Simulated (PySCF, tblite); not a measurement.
**CH₈B₂F₄Si₃: geometry, infrared bands and NMR shifts**

What infrared bands and NMR shifts should CH₈B₂F₄Si₃ (`FB(F)C[SiH2][Si@H]([SiH3])B(F)F`) show?

The runs use tblite 0.8.0 and PySCF 2.14.0, with density-fitted response routines of our own; the level of theory stands in each step. All values are computed, except where a source is named. Atoms are numbered from 0 throughout.

## (1) The molecule as given

18 atoms, charge 0, multiplicity 1; geometry from: force field or distance geometry start.

Bonds of the start (Å): F0–B1 1.44, B1–F2 1.44, B1–C3 1.58, C3–Si4 1.89, Si4–Si5 2.23, Si5–Si6 2.24, Si5–B7 1.93, B7–F8 1.45, B7–F9 1.44, C3–H10 1.11, C3–H11 1.11, Si4–H12 1.48, Si4–H13 1.47, Si5–H14 1.47, Si6–H15 1.46, Si6–H16 1.47, Si6–H17 1.47.

## (2) Relaxing the molecule with GFN2-xTB

Job settings and geometry (Å):

```
{"job": {"kind": "relax", "xc": "GFN2-xTB", "basis": "xTB"}, "charge": 0, "multiplicity": 1}
F     -2.008300     2.361300     0.067400
B     -1.638100     1.339600    -0.880600
F     -0.923300     1.690500    -2.078700
C     -1.988100    -0.177600    -0.588200
Si    -1.156700    -0.766600     1.000200
Si     1.061500    -0.800100     0.748100
Si     1.872800     1.285100     0.828000
B      1.520500    -1.610000    -0.946900
F      1.088200    -2.965700    -1.237500
F      2.231200    -0.860600    -1.944400
H     -3.089200    -0.290100    -0.471400
H     -1.649800    -0.820300    -1.423600
H     -1.523900     0.118400     2.122000
H     -1.607900    -2.131700     1.283700
H      1.654900    -1.574400     1.846900
H      1.369700     2.052600    -0.304100
H      3.341800     1.239100     0.785600
H      1.436200     1.916800     2.081800
```

The run is started by

```
$ OMP_NUM_THREADS=1 python probes_run.py task.json out
```

One launch serves the whole session: the jobs run in the order shown.

Log:

```text
step      E/eV     max force
  0    -895.68304    3.444
  1    -896.41893    2.306
  2    -896.69968    2.664
  3    -896.82573    0.718
  4    -896.88199    0.545
  5    -896.93520    0.632
  6    -896.95553    0.509
  7    -896.97945    0.291
  8    -896.99417    0.331
  9    -897.01166    0.404
 10    -897.02612    0.374
 11    -897.03865    0.255
 12    -897.04685    0.206
 13    -897.05198    0.175
 14    -897.05594    0.189
 15    -897.05965    0.178
 16    -897.06220    0.122
 17    -897.06366    0.089
 18    -897.06487    0.107
 19    -897.06645    0.128
 20    -897.06854    0.130
 21    -897.07080    0.128
 22    -897.07263    0.090
 23    -897.07395    0.110
 24    -897.07508    0.088
 25    -897.07621    0.090
 26    -897.07743    0.089
 27    -897.07897    0.161
 28    -897.08106    0.216
 29    -897.08377    0.208
 30    -897.08675    0.122
 31    -897.08933    0.102
 32    -897.09133    0.120
 33    -897.09345    0.142
 34    -897.09607    0.138
 35    -897.09906    0.121
 36    -897.10221    0.157
 37    -897.10530    0.191
 38    -897.10760    0.178
 39    -897.10752    0.280
 40    -897.11069    0.078
 41    -897.11153    0.070
 42    -897.11229    0.064
 43    -897.11271    0.056
 44    -897.11324    0.050
 45    -897.11365    0.047
 46    -897.11404    0.055
 47    -897.11440    0.062
 48    -897.11477    0.063
 49    -897.11515    0.053
 50    -897.11557    0.062
 51    -897.11599    0.057
 52    -897.11639    0.057
 53    -897.11680    0.058
 54    -897.11729    0.071
 55    -897.11788    0.086
 56    -897.11853    0.078
 57    -897.11905    0.046
 58    -897.11937    0.047
 59    -897.11967    0.064
 60    -897.12015    0.071
 61    -897.12068    0.053
 62    -897.12114    0.045
 63    -897.12144    0.038
 64    -897.12168    0.042
 65    -897.12193    0.036
 66    -897.12216    0.032
 67    -897.12235    0.033
 68    -897.12255    0.038
 69    -897.12289    0.043
 70    -897.12330    0.056
 71    -897.12369    0.048
 72    -897.12388    0.020
 73    -897.12396    0.018
 74    -897.12404    0.021
 75    -897.12420    0.041
 76    -897.12444    0.055
 77    -897.12471    0.047
 78    -897.12488    0.024
 79    -897.12499    0.026
 80    -897.12513    0.036
 81    -897.12538    0.067
 82    -897.12587    0.093
 83    -897.12652    0.089
 84    -897.12709    0.048
 85    -897.12748    0.051
 86    -897.12787    0.059
 87    -897.12850    0.099
 88    -897.12977    0.130
 89    -897.13086    0.102
 90    -897.13146    0.047
 91    -897.13174    0.034
 92    -897.13193    0.038
 93    -897.13215    0.041
 94    -897.13236    0.032
 95    -897.13248    0.020
 96    -897.13255    0.024
 97    -897.13263    0.024
 98    -897.13276    0.026
 99    -897.13296    0.037
100    -897.13320    0.041
101    -897.13340    0.030
102    -897.13350    0.020
103    -897.13355    0.019
104    -897.13359    0.017
105    -897.13367    0.025
106    -897.13379    0.033
107    -897.13394    0.031
108    -897.13406    0.024
109    -897.13413    0.019
110    -897.13419    0.018
111    -897.13429    0.024
112    -897.13448    0.038
113    -897.13484    0.051
114    -897.13534    0.050
115    -897.13572    0.035
116    -897.13595    0.033
117    -897.13612    0.036
118    -897.13633    0.045
119    -897.13667    0.050
120    -897.13711    0.055
121    -897.13763    0.082
122    -897.13834    0.076
123    -897.13892    0.170
124    -897.13932    0.172
125    -897.14117    0.186
126    -897.14147    0.270
127    -897.14267    0.091
128    -897.14382    0.091
129    -897.14488    0.122
130    -897.14582    0.132
131    -897.14661    0.054
132    -897.14715    0.068
133    -897.14759    0.072
134    -897.14854    0.076
135    -897.14945    0.088
136    -897.15054    0.101
137    -897.15172    0.103
138    -897.15261    0.226
139    -897.15385    0.112
140    -897.15478    0.060
141    -897.15538    0.078
142    -897.15580    0.051
143    -897.15653    0.053
144    -897.15770    0.082
145    -897.15906    0.105
146    -897.15995    0.344
147    -897.16188    0.128
148    -897.16386    0.086
149    -897.16630    0.053
150    -897.16798    0.076
151    -897.16880    0.066
152    -897.16975    0.052
153    -897.17064    0.063
154    -897.17151    0.068
155    -897.17214    0.068
156    -897.17263    0.048
157    -897.17293    0.030
158    -897.17310    0.022
159    -897.17320    0.024
160    -897.17329    0.023
161    -897.17337    0.018
162    -897.17348    0.027
163    -897.17362    0.029
164    -897.17379    0.032
165    -897.17396    0.032
166    -897.17413    0.033
167    -897.17427    0.034
168    -897.17437    0.026
169    -897.17442    0.015
170    -897.17446    0.013
171    -897.17449    0.017
172    -897.17454    0.019
173    -897.17461    0.024
174    -897.17471    0.029
175    -897.17481    0.031
176    -897.17491    0.031
177    -897.17501    0.027
178    -897.17510    0.023
179    -897.17518    0.017
180    -897.17524    0.019
181    -897.17529    0.021
182    -897.17537    0.026
183    -897.17547    0.028
184    -897.17562    0.030
185    -897.17578    0.035
186    -897.17592    0.032
187    -897.17601    0.043
188    -897.17608    0.024
189    -897.17614    0.018
190    -897.17621    0.029
191    -897.17624    0.029
192    -897.17630    0.025
193    -897.17634    0.018
194    -897.17640    0.018
195    -897.17645    0.015
196    -897.17650    0.017
197    -897.17655    0.018
198    -897.17660    0.019
199    -897.17665    0.016
200    -897.17671    0.031
201    -897.17679    0.022
202    -897.17689    0.045
203    -897.17702    0.028
204    -897.17717    0.030
205    -897.17732    0.027
206    -897.17742    0.026
207    -897.17749    0.031
208    -897.17755    0.034
209    -897.17762    0.020
210    -897.17771    0.014
211    -897.17778    0.014
212    -897.17785    0.013
213    -897.17790    0.018
214    -897.17794    0.016
215    -897.17800    0.019
216    -897.17806    0.017
217    -897.17809    0.013
218    -897.17809    0.033
219    -897.17811    0.007
```

Relaxation path: (not every step is listed)

```tsv
step	energy from step 0 (eV)	largest force (eV/Å)
0	0.0000	3.4440
1	-0.7359	2.3061
2	-1.0166	2.6645
3	-1.1427	0.7179
4	-1.1989	0.5447
5	-1.2522	0.6322
6	-1.2725	0.5085
7	-1.2964	0.2914
8	-1.3111	0.3312
28	-1.3980	0.2164
48	-1.4317	0.0630
68	-1.4395	0.0383
88	-1.4467	0.1298
108	-1.4510	0.0238
128	-1.4608	0.0905
148	-1.4808	0.0857
168	-1.4913	0.0262
188	-1.4930	0.0239
208	-1.4945	0.0343
214	-1.4949	0.0161
215	-1.4950	0.0191
216	-1.4950	0.0172
217	-1.4950	0.0126
218	-1.4950	0.0327
219	-1.4951	0.0073
```

Close pairs (by a distance rule), those that changed most:

```tsv
bond	before (Å)	after (Å)	change (Å)
B7–F8	1.452	1.323	-0.129
F0–B1	1.442	1.322	-0.120
B7–F9	1.436	1.321	-0.115
Si4–Si5	2.233	2.337	+0.105
B1–F2	1.439	1.335	-0.104
Si5–Si6	2.239	2.341	+0.103
C3–Si4	1.887	1.936	+0.049
Si5–B7	1.934	1.981	+0.047
```

The final coordinates are the input of the step that follows.

## (3) Vibrational analysis with GFN2-xTB

Job settings and geometry (Å):

```
{"job": {"kind": "ir", "xc": "GFN2-xTB", "basis": "xTB"}, "charge": 0, "multiplicity": 1}
F     -2.239327     2.164643    -0.810976
B     -1.645970     0.996177    -0.981983
F     -0.441770     1.108945    -1.546734
C     -2.174062    -0.350442    -0.455566
Si    -1.171775    -0.797872     1.138931
Si     1.103362    -0.693076     0.613950
Si     2.040002     1.428503     0.936067
B      1.436838    -1.379766    -1.214274
F      0.482270    -1.809314    -2.023713
F      2.628271    -1.435109    -1.781944
H     -3.235631    -0.330640    -0.227642
H     -1.994041    -1.156437    -1.163272
H     -1.561729     0.174833     2.171151
H     -1.770282    -2.076922     1.555703
H      1.783772    -1.602191     1.569963
H      1.887045     2.319044    -0.213581
H      3.473832     1.375552     1.238134
H      1.390435     2.070389     2.084159
```

Log:

```text
mode    cm-1     km/mol
  1     -37.4      0.03
  2      16.9      0.11
  3      28.7      0.22
  4      48.9      0.20
  5      64.8      1.13
  6      75.4      1.51
  7      78.9      0.14
  8     103.9      5.08
  9     106.7      1.95
 10     157.8      2.38
 11     239.7      6.67
 12     306.4     14.68
 13     317.2     16.57
 14     364.2     11.17
 15     366.1     16.84
 16     403.0     19.63
 17     427.7     12.73
 18     435.6     17.23
 19     453.1      0.24
 20     478.3      8.61
 21     515.4     16.78
 22     565.1    265.06
 23     571.9     80.02
 24     582.5     50.70
 25     636.3    180.60
 26     647.2     67.52
 27     686.4    295.68
 28     760.0    307.75
 29     775.1    357.14
 30     796.8    133.43
 31     801.5     79.45
 32     811.6      3.35
 33     815.6    257.59
 34     998.7     75.83
 35    1099.1    126.21
 36    1197.8    260.54
 37    1214.2    508.56
 38    1218.4     85.16
 39    1284.5    418.11
 40    1455.7     18.71
 41    2066.3    282.36
 42    2173.8    323.78
 43    2192.7    106.60
 44    2225.2    309.25
 45    2232.0    272.13
 46    2270.0    233.78
 47    3012.9     14.79
 48    3032.0     10.38
```

Which atoms move in the most intense modes:

```tsv
cm⁻¹	km/mol	atoms
686	295.7	C3 42 %, Si4 26 %
760	307.8	H15 17 %, H17 16 %, C3 16 %, H11 14 %
775	357.1	C3 15 %, H15 14 %, H17 14 %, H16 13 %
1214	508.6	B7 57 %, F9 22 %, B1 14 %
1284	418.1	B1 70 %, F0 16 %
2066	282.4	H14 97 %
2174	323.8	H13 80 %, H12 15 %
2225	309.2	H17 94 %
```

## (4) Shielding tensors: PBE0/pcSseg-1

Same as in step 3 but for these lines:

```diff
@@ -1,2 +1,2 @@
-{"job": {"kind": "ir", "xc": "GFN2-xTB", "basis": "xTB"}, "charge": 0, "multiplicity": 1}
+{"job": {"kind": "nmr", "xc": "PBE0", "basis": "pcSseg-1"}, "charge": 0, "multiplicity": 1}
 F     -2.239327     2.164643    -0.810976
```

Method: GIAO PBE0/pcSseg-1 NMR shielding, non-relativistic, gas phase.

Log:

```text
coarse grid: 17440 points
cycle   1  E = -1359.5944711361  dE =  7.766e-01  |g| = 8.700e-01  |ddm| = 3.797e+00
cycle   2  E = -1359.4885251267  dE =  1.059e-01  |g| = 1.237e+00  |ddm| = 1.192e+00
cycle   3  E = -1359.7197129967  dE = -2.312e-01  |g| = 6.652e-02  |ddm| = 7.170e-01
cycle   4  E = -1359.7203640059  dE = -6.510e-04  |g| = 3.431e-02  |ddm| = 6.590e-02
cycle   5  E = -1359.7206132900  dE = -2.493e-04  |g| = 4.735e-03  |ddm| = 2.793e-02
cycle   6  E = -1359.7206174025  dE = -4.112e-06  |g| = 1.974e-03  |ddm| = 6.579e-03
final grid: 158800 points
cycle   7  E = -1359.7918999027  dE = -8.606e-05  |g| = 6.364e-03  |ddm| = 2.363e-02
cycle   8  E = -1359.7918959738  dE =  3.929e-06  |g| = 7.637e-03  |ddm| = 1.051e-02
cycle   9  E = -1359.7919074968  dE = -1.152e-05  |g| = 9.107e-04  |ddm| = 5.995e-03
cycle  10  E = -1359.7919076032  dE = -1.063e-07  |g| = 3.429e-04  |ddm| = 7.210e-04
cycle  11  E = -1359.7919076225  dE = -1.936e-08  |g| = 6.431e-05  |ddm| = 2.555e-04
cycle  12  E = -1359.7919076233  dE = -7.840e-10  |g| = 1.644e-05  |ddm| = 7.018e-05
converged SCF energy = -1359.7919076233

GIAO shielding tensors (ppm)
atom      isotropic    diamagn.    paramagn.     s11        s22        s33       span
  0 F      238.100     466.281    -228.181     69.773    288.611    355.916    286.142
  1 B       70.519     195.219    -124.701     35.187     80.391     95.978     60.791
  2 F      242.673     475.164    -232.491     87.343    276.244    364.432    277.089
  3 C      190.024     261.034     -71.010    182.947    185.207    201.920     18.973
  4 Si     416.709     882.247    -465.538    388.313    405.569    456.244     67.932
  5 Si     497.912     884.016    -386.104    476.248    500.499    516.991     40.744
  6 Si     457.973     880.525    -422.551    443.523    453.105    477.291     33.768
  7 B       67.950     196.216    -128.266     36.946     80.191     86.713     49.767
  8 F      186.986     471.302    -284.316    -24.201    255.066    330.092    354.293
  9 F      186.261     466.952    -280.691    -28.526    255.120    332.189    360.715
 10 H       31.108      29.437       1.671     26.201     27.639     39.484     13.283
 11 H       30.922      32.943      -2.022     26.205     29.210     37.350     11.145
 12 H       27.628      30.846      -3.218     24.369     25.501     33.013      8.644
 13 H       27.164      29.906      -2.742     23.300     24.962     33.230      9.931
 14 H       28.387      30.234      -1.848     24.551     25.558     35.051     10.500
 15 H       27.984      29.515      -1.531     23.953     27.312     32.687      8.734
 16 H       27.919      28.800      -0.881     24.118     25.278     34.359     10.241
 17 H       28.141      29.516      -1.376     24.250     26.444     33.729      9.478
```

Run time: 2.8 min. Hardware: 1 thread of Intel Xeon at 2.50GHz, shared host; peak memory 1 GiB.

The references, computed at this level on geometries of the same kind, shield at (ppm): 1H TMS 31.72, 13C TMS 186.9, 29Si TMS 349.2, 19F CFCl3 170.9, 11B BF3·OEt2 100.1. Their shielding less the atom's gives the shift. The references are single molecules in the gas phase. Atoms listed in one row are averaged.

```tsv
atoms	environment	σ (ppm)	δ (ppm)	δ scaled to CDCl3
C3	sp3 CH2 bonded to B and Si	190.0	-3.1	-4.9
H13	hydrogen on a silicon bonded to C, Si	27.16	4.55	–
H12	hydrogen on a silicon bonded to C, Si	27.63	4.09	–
H15, H16, H17	hydrogen on a silicon bonded to Si	28.01	3.70	–
H14	hydrogen on a silicon bonded to B, 2 Si	28.39	3.33	–
H11	hydrogen on an sp3 CH2 bonded to B and Si	30.92	0.80	0.85
H10	hydrogen on an sp3 CH2 bonded to B and Si	31.11	0.61	0.68
F8, F9	fluorine bonded to B	186.6	-15.7	–
F0, F2	fluorine bonded to B	240.4	-69.4	–
B7	boron bonded to 2 F, Si	68.0	32.1	–
B1	boron bonded to C, 2 F	70.5	29.5	–
Si4	silicon bonded to C, Si, 2 H	416.7	-67.6	–
Si6	silicon bonded to Si, 3 H	458.0	-108.8	–
Si5	silicon bonded to B, 2 Si, H	497.9	-148.8	–
```

The scaled column applies a straight-line fit of computed shieldings to shifts measured in CDCl3, and one for carbons that bear F (root-mean-square error 0.16 ppm for H, 1.9 ppm for C).

Charges from the same density, by scheme (e):

```tsv
atoms	Mulliken	IAO	Hirshfeld	ESP fit
F0, F2	-0.30	-0.32	-0.13	-0.29
B1	0.79	0.71	0.30	0.71
C3	-0.77	-0.72	-0.24	-0.62
Si4	0.34	0.49	0.26	0.40
Si5	-0.35	0.08	0.10	-0.20
Si6	0.27	0.33	0.22	0.33
B7	0.66	0.52	0.22	0.62
F8, F9	-0.28	-0.30	-0.13	-0.27
```

Mayer bond orders: F0–B1 1.13, B1–F2 1.03, B1–C3 1.04, C3–Si4 0.88, Si4–Si5 0.88, Si5–Si6 0.89, Si5–B7 0.88, B7–F8 1.09, B7–F9 1.12.

The fields below are evaluated on a grid from the run's orbitals.

Frontier orbitals at PBE0/pcSseg-1, with the share of their density that lies nearest to each atom:

```tsv
orbital	energy (eV)	lies on
HOMO	-8.56	Si5 31 %; Si4 21 %; Si6 14 %
LUMO	-1.36	B7 35 %; Si5 15 %; H14 10 %
```

ELF in a plane through or near 5 of the atoms.

Values, 10 rows by 14 columns:
```
0.00 0.00 0.00 0.00 0.00 0.00 0.00 0.00 0.00 0.00 0.00 0.00 0.00 0.00
0.00 0.00 0.00 0.00 0.00 0.00 0.00 0.00 0.00 0.00 0.00 0.00 0.00 0.00
0.00 0.00 0.00 0.04 0.64 0.76 0.06 0.00 0.00 0.00 0.00 0.00 0.00 0.00
0.00 0.01 0.37 0.32 0.47 0.69 0.08 0.00 0.01 0.01 0.00 0.00 0.00 0.00
0.00 0.22 1.00 0.99 0.73 0.27 0.30 0.02 0.37 0.56 0.94 0.91 0.00 0.00
0.00 0.01 0.62 0.44 0.42 0.77 0.36 0.12 0.33 0.23 0.69 0.49 0.00 0.00
0.00 0.00 0.00 0.00 0.01 0.74 0.93 0.07 0.01 0.99 0.91 0.01 0.00 0.00
0.00 0.00 0.00 0.03 0.56 0.61 0.11 0.76 0.43 0.00 0.00 0.00 0.00 0.00
0.00 0.00 0.00 0.00 0.29 0.33 0.03 0.40 0.12 0.00 0.00 0.00 0.00 0.00
0.00 0.00 0.00 0.00 0.00 0.00 0.00 0.00 0.00 0.00 0.00 0.00 0.00 0.00
```
The map spans 12.8 Å across and 10.7 Å up, centred on the molecule. Atoms in the plane (x, y in Å): C3 (2.3, 0.0), Si6 (-2.4, 1.1), B7 (-0.9, -2.1), H10 (3.2, 0.4), H11 (2.4, -1.1).

On the surface of density 0.002 e/bohr³ the electrostatic potential runs from -0.70 V near F0 to 1.82 V near B1.

## (5) Outcome

| quantity | value |
| --- | --- |
| strongest single infrared mode (GFN2-xTB) | 1214 cm⁻¹, 509 km/mol |
| zero-point energy (GFN2-xTB) | 58.8 kcal/mol |
| 13C shifts against TMS (PBE0/pcSseg-1) | -3.1 ppm |
| 1H shifts against TMS (PBE0/pcSseg-1) | 4.55, 4.09, 3.70, 3.33, 0.80, 0.61 ppm |
| 19F shifts against CFCl3 (PBE0/pcSseg-1) | -15.7, -69.4 ppm |
| 11B shifts against BF3·OEt2 (PBE0/pcSseg-1) | 32.1, 29.5 ppm |
| 29Si shifts against TMS (PBE0/pcSseg-1) | -67.6, -108.8, -148.8 ppm |
| surface potential, least and greatest | -0.70 V and 1.82 V |

What this shows: The optimisation took 219 steps and gained 1.495 eV; among the bonded pairs, B7–F8 changed most, from 1.452 to 1.323 Å. The lowest mode is imaginary (37i cm⁻¹), so the xTB geometry is not a minimum. The strongest single mode, at 1214 cm⁻¹, moves mainly B7. GFN2-xTB is a fitted tight-binding method: band positions and strengths are rough. Its intensities can rank the bands wrongly. At PBE0/pcSseg-1: The largest span, 358 ppm, is at F8, F9, where the paramagnetic term is -283 ppm. By nearest atom (PBE0/pcSseg-1), the HOMO sits on Si5 31 %; Si4 21 % and the LUMO on B7 35 %; Si5 15 %.
